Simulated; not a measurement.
# HfH4O4 (SMILES O[Hf](O)(O)O): HF/x2c-SVPall (sfX2C, accuracy low, nuclear model gaussian, 1 point charge, start density atoms)

Aim: the vertical singlet–triplet gap of HfH4O4 at HF/x2c-SVPall (sfX2C, accuracy low, nuclear model gaussian, 1 point charge, start density atoms), from 2 runs. 

The calculation is run with an electronic-structure code.

6 further runs of the same task are left out: 6 set aside as unsound or not needed.

## 1. The structure to begin with

HfH4O4: 9 atoms, total charge 0, spin state singlet. SMILES: `O[Hf](O)(O)O`. The coordinates come from a PBE0-D4/def2-TZVP relaxation. This is one conformer, not always the lowest.

Bond lengths: O1–Hf2 1.935 Å, Hf2–O3 1.935 Å, Hf2–O4 1.935 Å, Hf2–O5 1.935 Å, O1–H6 0.951 Å, O3–H7 0.951 Å, O4–H8 0.951 Å, O5–H9 0.951 Å. Angles: O1–Hf2–O3 109.7°, O1–Hf2–O4 109.3°, O1–Hf2–O5 109.3°, O3–Hf2–O4 109.3°, O3–Hf2–O5 109.3°, O4–Hf2–O5 109.7°, Hf2–O1–H6 155.7°, Hf2–O3–H7 155.6°, Hf2–O4–H8 155.7°, Hf2–O5–H9 155.6°.

## 2. The energy at HF/x2c-SVPall (sfX2C, accuracy low, nuclear model gaussian, 1 point charge, start density atoms)

Contents of input.yaml:

```yaml
crystal:
  periodic: [false, false, false]
  atoms:
    - {symbol: O, position_ang: [-0.465480, 0.093230, 1.875660]}
    - {symbol: Hf, position_ang: [-0.000030, -0.000030, -0.000040]}
    - {symbol: O, position_ang: [1.882280, 0.386640, -0.225910]}
    - {symbol: O, position_ang: [-0.373310, -1.778130, -0.665360]}
    - {symbol: O, position_ang: [-1.043620, 1.298150, -0.984570]}
    - {symbol: H, position_ang: [-0.650000, -0.255480, 2.740830]}
    - {symbol: H, position_ang: [2.637200, 0.928630, -0.427210]}
    - {symbol: H, position_ang: [-0.213580, -2.562040, -1.179310]}
    - {symbol: H, position_ang: [-1.773460, 1.889040, -1.134080]}
basis:
  gaussian:
    orbitals: x2c-SVPall.json
    nuclear_model: gaussian
    symmetry_tolerance_ang: 0.05
    point_charges: [{charge: -0.5, position_ang: [-1.8696, 1.9421, 7.9001]}]
magnetization:
  spin_polarized: false
  initial_magnetization: 0
hamiltonian:
  xc: hf
  pseudopotentials: {relativity: scalar}
accuracy: low
output: {orbitals: {seedname: orbitals}}
```

The basis set x2c-SVPall is read from a file made from the Basis Set Exchange's data (not shown).

Command:

```console
$ dft run input.yaml --threads 1 --pin off --max-ram 3480MiB --events-out events.jsonl --progress --plain --runs-dir runs
```

Output:

```text
Warning: RAYON_NUM_THREADS=1 ignored (pool sized by the plan → 1); use --threads N
Functional definition: HF
  name "HF"
  exchange = exact_x
  correlation = 0
1474 factors; integrals over basis functions are off by at most 6.2e-4 eV
mean field evaluation 1: about -418362.7681 eV, gradient 6.9e1 eV
mean field evaluation 2: about -418362.7713 eV, gradient 6.9e1 eV
mean field evaluation 4: about -418371.0128 eV, gradient 2.9e0 eV
mean field evaluation 8: about -418371.0351 eV, gradient 1.3e-4 eV
mean field -418371.03511565 eV, -15374.8519584274 hartree, gradient 2.3e-5 eV, S^2 0.000000; 0 other end points of the search recorded, 0 dependent functions left out
reference -418371.03511565 eV, -15374.8519584274 hartree; 54, 54 occupied and 88, 88 virtual orbitals, 1474 factors
Total energy: -418371.03511565 eV, -15374.8519584274 hartree
Relativity: scalar
```

Run time: 8.7 s. Hardware: 1 thread of Arm Neoverse V1, shared host; peak memory 0.41 GiB.

## 3. The triplet, same level

Changes to input.yaml since step 2:

```diff
@@ -18,5 +18,2 @@
     point_charges: [{charge: -0.5, position_ang: [-1.8696, 1.9421, 7.9001]}]
-magnetization:
-  spin_polarized: false
-  initial_magnetization: 0
 hamiltonian:
@@ -25,2 +22,5 @@
 accuracy: low
+magnetization:
+  spin_polarized: true
+  initial_magnetization: 2
 output: {orbitals: {seedname: orbitals}}
```

The basis set x2c-SVPall is read from a file made from the Basis Set Exchange's data (not shown).

Command:

```console
$ dft run input.yaml --threads 1 --pin off --max-ram 3480MiB --events-out events.jsonl --progress --plain --runs-dir runs
```

Output, shortened:

```text
Warning: RAYON_NUM_THREADS=1 ignored (pool sized by the plan → 1); use --threads N
[... 2 set-up lines as earlier in the session ...]
[...]
1474 factors; integrals over basis functions are off by at most 6.2e-4 eV
[...]
mean field -418364.10427705 eV, -15374.5972548067 hartree, gradient 6.0e-6 eV, S^2 2.005339; 3 other end points of the search recorded, 0 dependent functions left out
reference -418364.10427705 eV, -15374.5972548067 hartree; 55, 53 occupied and 87, 89 virtual orbitals, 1474 factors
Total energy: -418364.10427705 eV, -15374.5972548067 hartree
Relativity: scalar
```

Wall time 3.1 min (1 thread of Arm Neoverse V1, shared host); peak memory 0.65 GiB.

## 4. What came out

At HF/x2c-SVPall (sfX2C, accuracy low, nuclear model gaussian, 1 point charge, start density atoms):

```
                                        quantity            value
                           singlet: total energy  -15374.85196 Eh
                          singlet: HOMO–LUMO gap         14.68 eV
                           triplet: total energy  -15374.59725 Eh
                                   triplet: ⟨S²⟩            2.005
vertical energy of the triplet above the singlet         6.931 eV
```

At this shape the triplet lies 6.93 eV (669 kJ/mol) above the singlet. The accuracy setting (singlet) is loose, so the last digits carry no meaning. The accuracy setting (triplet) is loose, so the last digits carry no meaning.
